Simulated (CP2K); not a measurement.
# A workflow on CH2GeO2 (SMILES O=[C]1[O][GeH2]1), part 2 of 2

CP2K 2026.2. The steps go on from the part before.

**5. Energy and gradient at GFN0-xTB (run 4)**

run.inp reads:

```
&GLOBAL
  PROJECT_NAME run
  RUN_TYPE ENERGY_FORCE
  PRINT_LEVEL MEDIUM
&END GLOBAL

&FORCE_EVAL
  METHOD QUICKSTEP
  &DFT
    &QS
      METHOD XTB
      EPS_DEFAULT 1.0E-10
      &XTB
        GFN_TYPE 0
        CHECK_ATOMIC_CHARGES F
      &END XTB
    &END QS
    ! isolated system
    &POISSON
      PERIODIC NONE
      POISSON_SOLVER ANALYTIC
    &END POISSON
    &SCF
      SCF_GUESS ATOMIC
      EPS_SCF 1.0E-06
      MAX_SCF 150
      ADDED_MOS 2
      &DIAGONALIZATION
        ALGORITHM STANDARD
      &END DIAGONALIZATION
      &MIXING
        METHOD DIRECT_P_MIXING
        ALPHA 0.4
      &END MIXING
      &SMEAR ON
        METHOD FERMI_DIRAC
        ELECTRONIC_TEMPERATURE [K] 300
      &END SMEAR
    &END SCF
    ! extra output
    &PRINT
      &MOMENTS
        PERIODIC F
        REFERENCE COM
        MAX_MOMENT 1
      &END MOMENTS
      &MO ON
        ENERGIES T
        OCCUPATION_NUMBERS T
        NDIGITS 6
        &EACH
          QS_SCF 0
        &END EACH
        ADD_LAST NUMERIC
      &END MO
      &HIRSHFELD OFF
      &END HIRSHFELD
    &END PRINT
  &END DFT
  ! structure
  &SUBSYS
    ! box in angstrom
    &CELL
      ABC 14.7 14.7 15.5
      PERIODIC NONE
    &END CELL
    &COORD
      O      1.034934    -1.604293     1.932484
      C     -0.035866    -1.200493     1.276584
      O     -1.335066    -1.583093     0.528284
      Ge    -0.903366     0.140707     0.597884
      H      0.314800     1.134000    -1.548300
      H     -1.643766     0.920607     1.765784
    &END COORD
    &TOPOLOGY
      &CENTER_COORDINATES
      &END CENTER_COORDINATES
    &END TOPOLOGY
  &END SUBSYS
  ! extra output
  &PRINT
    &FORCES ON
    &END FORCES
  &END PRINT
&END FORCE_EVAL
```

Command:

```sh
$ OMP_NUM_THREADS=1 cp2k.psmp -i run.inp -o run.out
```

The program printed:

```text
CP2K| version string:                                       CP2K version 2026.2
[...]
 GLOBAL| Method name                                                        CP2K
[...]
 GLOBAL| Run type                                                   ENERGY_FORCE
[...]
                             - Atoms:                                          6
[...]
                             - Spherical basis functions:                     25
[...]
 Number of electrons:                                                         22
[...]
  Fermi energy:                                                -0.37602061520521
[...]
 TB_DIPOLE| Moment [Debye]         -3.48472082      -3.61449582       6.04716566
 TB_DIPOLE| Derivative [a.u.]       0.00000000       0.00000000       0.00000000
[...]
 ENERGY| Total FORCE_EVAL ( QS ) energy [hartree]            -11.591525949940227
 FORCES| Atomic forces [hartree/bohr]
 FORCES|   Atom     x               y               z               |f|
 FORCES|      1 -1.37656179E-01  2.94917897E-02 -7.86265803E-02   1.61248654E-01
 FORCES|      2  1.39067884E-01 -1.23772587E-01  7.24889015E-02   1.99785311E-01
 FORCES|      3  6.01091039E-02  2.23443234E-02  4.36329681E-02   7.75642254E-02
 FORCES|      4 -4.59857976E-02  8.14476316E-02 -3.04045971E-02   9.83506472E-02
 FORCES|      5 -1.08854321E-02 -5.89704423E-03  1.40520778E-02   1.87277509E-02
 FORCES|      6 -4.64957921E-03 -3.61411318E-03 -2.11427700E-02   2.19475995E-02
 FORCES| Sum     3.96384314E-16 -1.08420217E-17 -1.24900090E-16
 FORCES| Total atomic force                                       4.15738026E-16
[...]
```

Run time: 0.88 s. Hardware: 1 thread of Intel Xeon 6975P-C (Granite Rapids), shared host; peak memory 0.18 GiB.

**6. Energy and gradient at GFN0-xTB (run 5)**

run.inp reads:

```
&GLOBAL
    PROJECT_NAME run
    RUN_TYPE ENERGY_FORCE
    PRINT_LEVEL MEDIUM
&END
&FORCE_EVAL
    METHOD Quickstep
    &DFT
        &QS
            METHOD XTB
            EPS_DEFAULT 1.0E-10
            &XTB
                GFN_TYPE 0
                CHECK_ATOMIC_CHARGES F
            &END
        &END
        &POISSON
            PERIODIC NONE
            POISSON_SOLVER ANALYTIC
        &END
        &SCF
            SCF_GUESS ATOMIC
            EPS_SCF 1.0E-06
            MAX_SCF 150
            ADDED_MOS 2
            &DIAGONALIZATION
                ALGORITHM STANDARD
            &END
            &MIXING
                METHOD DIRECT_P_MIXING
                ALPHA 0.4
            &END
            &SMEAR ON
                METHOD FERMI_DIRAC
                ELECTRONIC_TEMPERATURE [K] 300
            &END
        &END
        &PRINT
            &MOMENTS
                PERIODIC F
                REFERENCE COM
                MAX_MOMENT 1
            &END
            &MO ON
                ENERGIES T
                OCCUPATION_NUMBERS T
                NDIGITS 6
                &EACH
                    QS_SCF 0
                &END
                ADD_LAST NUMERIC
            &END
            &HIRSHFELD OFF
            &END
        &END
    &END
    &SUBSYS
        &CELL
            ABC 14.7 14.9 15.8
            PERIODIC NONE
        &END
        &COORD
            O      0.860878    -1.746218     2.239139
            C     -0.209922    -1.342418     1.583239
            O     -1.509122    -1.725018     0.834939
            Ge    -1.077422    -0.001218     0.904539
            H      0.314800     1.134000    -1.548300
            H     -1.817822     0.778682     2.072439
        &END
        &TOPOLOGY
            &CENTER_COORDINATES
            &END
        &END
    &END
    &PRINT
        &FORCES ON
        &END
    &END
&END
```

Command:

```sh
$ OMP_NUM_THREADS=1 cp2k.psmp -i run.inp -o run.out
```

The program printed:

```text
CP2K| version string:                                       CP2K version 2026.2
[...]
 GLOBAL| Method name                                                        CP2K
[...]
 GLOBAL| Run type                                                   ENERGY_FORCE
[...]
 GENERATE| WARNING:: No connections detected for Hydrogen - Atom Nr:         5 !
 GENERATE|  Preliminary Number of Bonds generated:                             0
 GENERATE|  Achieved consistency in connectivity generation.
[...]
                             - Atoms:                                          6
[...]
                             - Spherical basis functions:                     25
[...]
 Number of electrons:                                                         22
[...]
  Fermi energy:                                                -0.38229949397765
[...]
 TB_DIPOLE| Moment [Debye]         -3.15084713      -7.33629536      10.35135707
 TB_DIPOLE| Derivative [a.u.]       0.00000000       0.00000000       0.00000000
[...]
 ENERGY| Total FORCE_EVAL ( QS ) energy [hartree]            -11.581288961762795
 FORCES| Atomic forces [hartree/bohr]
 FORCES|   Atom     x               y               z               |f|
 FORCES|      1 -1.56715057E-01  4.57520622E-02 -9.10167948E-02   1.86914198E-01
 FORCES|      2  1.53984693E-01 -1.53950547E-01  8.36900652E-02   2.33272552E-01
 FORCES|      3  6.52195417E-02  2.78109736E-02  5.08828454E-02   8.72702860E-02
 FORCES|      4 -4.78263058E-02  9.04958002E-02 -4.00452757E-02   1.09911189E-01
 FORCES|      5 -6.02389783E-03 -4.53208098E-03  8.76284208E-03   1.15591740E-02
 FORCES|      6 -8.63897329E-03 -5.57620801E-03 -1.22736822E-02   1.60115343E-02
 FORCES| Sum     1.31838984E-16 -2.60208521E-17 -4.16333634E-17
 FORCES| Total atomic force                                       1.40683828E-16
[...]
```

It took 0.84 s on 1 thread of Intel Xeon 6975P-C (Granite Rapids), shared host; peak memory 0.18 GiB.

**7. Energy and gradient at GFN0-xTB (run 6)**

run.inp reads:

```
&GLOBAL
    PROJECT run
    RUN_TYPE ENERGY_FORCE
    PRINT_LEVEL MEDIUM
&END GLOBAL

&FORCE_EVAL
    METHOD QS
    &DFT
        &QS
            METHOD XTB
            EPS_DEFAULT 1.0E-10
            &XTB
                GFN_TYPE 0
                CHECK_ATOMIC_CHARGES F
            &END XTB
        &END QS
        &POISSON
            PERIODIC NONE
            POISSON_SOLVER ANALYTIC
        &END POISSON
        &SCF
            SCF_GUESS ATOMIC
            EPS_SCF 1.0E-06
            MAX_SCF 150
            ADDED_MOS 2
            &DIAGONALIZATION
                ALGORITHM STANDARD
            &END DIAGONALIZATION
            &MIXING
                METHOD DIRECT_P_MIXING
                ALPHA 0.4
            &END MIXING
            &SMEAR ON
                METHOD FERMI_DIRAC
                ELECTRONIC_TEMPERATURE [K] 300
            &END SMEAR
        &END SCF
        &PRINT
            &MOMENTS
                PERIODIC F
                REFERENCE COM
                MAX_MOMENT 1
            &END MOMENTS
            &MO ON
                ENERGIES T
                OCCUPATION_NUMBERS T
                NDIGITS 6
                &EACH
                    QS_SCF 0
                &END EACH
                ADD_LAST NUMERIC
            &END MO
            &HIRSHFELD OFF
            &END HIRSHFELD
        &END PRINT
    &END DFT
    &SUBSYS
        &CELL
            ABC 14.7 15.2 16.4
            PERIODIC NONE
        &END CELL
        &COORD
            O      0.512856    -2.029995     2.852289
            C     -0.557944    -1.626195     2.196389
            O     -1.857144    -2.008795     1.448089
            Ge    -1.425444    -0.284995     1.517689
            H      0.314800     1.134000    -1.548300
            H     -2.165844     0.494905     2.685589
        &END COORD
        &TOPOLOGY
            &CENTER_COORDINATES
            &END CENTER_COORDINATES
        &END TOPOLOGY
    &END SUBSYS
    &PRINT
        &FORCES ON
        &END FORCES
    &END PRINT
&END FORCE_EVAL
```

Command:

```sh
$ OMP_NUM_THREADS=1 cp2k.psmp -i run.inp > run.out 2>&1
```

The program printed:

```text
CP2K| version string:                                       CP2K version 2026.2
[...]
 GLOBAL| Method name                                                        CP2K
[...]
 GLOBAL| Run type                                                   ENERGY_FORCE
[...]
 GENERATE| WARNING:: No connections detected for Hydrogen - Atom Nr:         5 !
 GENERATE|  Preliminary Number of Bonds generated:                             0
 GENERATE|  Achieved consistency in connectivity generation.
[...]
                             - Atoms:                                          6
[...]
                             - Spherical basis functions:                     25
[...]
 Number of electrons:                                                         22
[...]
  Fermi energy:                                                -0.38587155050397
[...]
 TB_DIPOLE| Moment [Debye]         -4.30484797     -10.86469193      15.65806018
 TB_DIPOLE| Derivative [a.u.]       0.00000000       0.00000000       0.00000000
[...]
 ENERGY| Total FORCE_EVAL ( QS ) energy [hartree]            -11.568632458822790
 FORCES| Atomic forces [hartree/bohr]
 FORCES|   Atom     x               y               z               |f|
 FORCES|      1 -1.67979596E-01  5.62045473E-02 -9.88294738E-02   2.02838262E-01
 FORCES|      2  1.60461958E-01 -1.73437072E-01  9.16731992E-02   2.53441183E-01
 FORCES|      3  6.99898845E-02  3.00935117E-02  5.55097522E-02   9.42631210E-02
 FORCES|      4 -5.04698801E-02  9.60398980E-02 -4.59366667E-02   1.17817860E-01
 FORCES|      5 -2.79520953E-03 -2.40512363E-03  4.78687439E-03   6.04251458E-03
 FORCES|      6 -9.20715663E-03 -6.49576121E-03 -7.20368540E-03   1.33738450E-02
 FORCES| Sum     6.07153217E-17  5.20417043E-18 -1.73472348E-18
 FORCES| Total atomic force                                       6.09626356E-17
[...]
```

Wall time 0.94 s (1 thread of Intel Xeon 6975P-C (Granite Rapids), shared host); peak memory 0.18 GiB.

**8. Results**

This closing draws on all 2 parts.

| quantity | value |
| --- | --- |
| run 1, GFN0-xTB: total energy | -11.66840 Eh |
| run 1, GFN0-xTB: dipole moment (from atomic charges alone) | 4.12 D |
| run 1, GFN0-xTB: HOMO energy | -10.42 eV |
| run 1, GFN0-xTB: LUMO energy | -8.36 eV |
| run 1, GFN0-xTB: HOMO–LUMO gap | 2.06 eV |
| run 1, GFN0-xTB: dispersion energy | -3.54 kJ/mol |
| run 1, GFN0-xTB: largest force on an atom | 7.966 eV/Å |
| run 2, GFN0-xTB: total energy | -11.64078 Eh |
| run 2, GFN0-xTB: dipole moment (from atomic charges alone) | 3.36 D |
| run 2, GFN0-xTB: HOMO energy | -10.46 eV |
| run 2, GFN0-xTB: LUMO energy | -8.48 eV |
| run 2, GFN0-xTB: HOMO–LUMO gap | 1.98 eV |
| run 2, GFN0-xTB: dispersion energy | -3.66 kJ/mol |
| run 2, GFN0-xTB: largest force on an atom | 8.049 eV/Å |
| run 3, GFN0-xTB: total energy | -11.61016 Eh |
| run 3, GFN0-xTB: dipole moment (from atomic charges alone) | 3.82 D |
| run 3, GFN0-xTB: HOMO energy | -10.52 eV |
| run 3, GFN0-xTB: LUMO energy | -9.22 eV |
| run 3, GFN0-xTB: HOMO–LUMO gap | 1.30 eV |
| run 3, GFN0-xTB: dispersion energy | -3.84 kJ/mol |
| run 3, GFN0-xTB: largest force on an atom | 8.619 eV/Å |
| run 4, GFN0-xTB: total energy | -11.59153 Eh |
| run 4, GFN0-xTB: dipole moment (from atomic charges alone) | 7.86 D |
| run 4, GFN0-xTB: HOMO energy | -10.63 eV |
| run 4, GFN0-xTB: LUMO energy | -9.84 eV |
| run 4, GFN0-xTB: HOMO–LUMO gap | 0.79 eV |

In words: One bond (run 6, GFN0-xTB) is far stretched, which a spin-restricted single reference describes badly. One bond (run 5, GFN0-xTB) is far stretched, which a spin-restricted single reference describes badly. One bond (run 4, GFN0-xTB) is far stretched, which a spin-restricted single reference describes badly. One bond (run 3, GFN0-xTB) is far stretched, which a spin-restricted single reference describes badly. The dipole (run 1, GFN0-xTB) comes from point charges on the atoms alone, without atomic dipoles, so it is partial. The dipole (run 2, GFN0-xTB) comes from point charges on the atoms alone, without atomic dipoles, so it is partial.
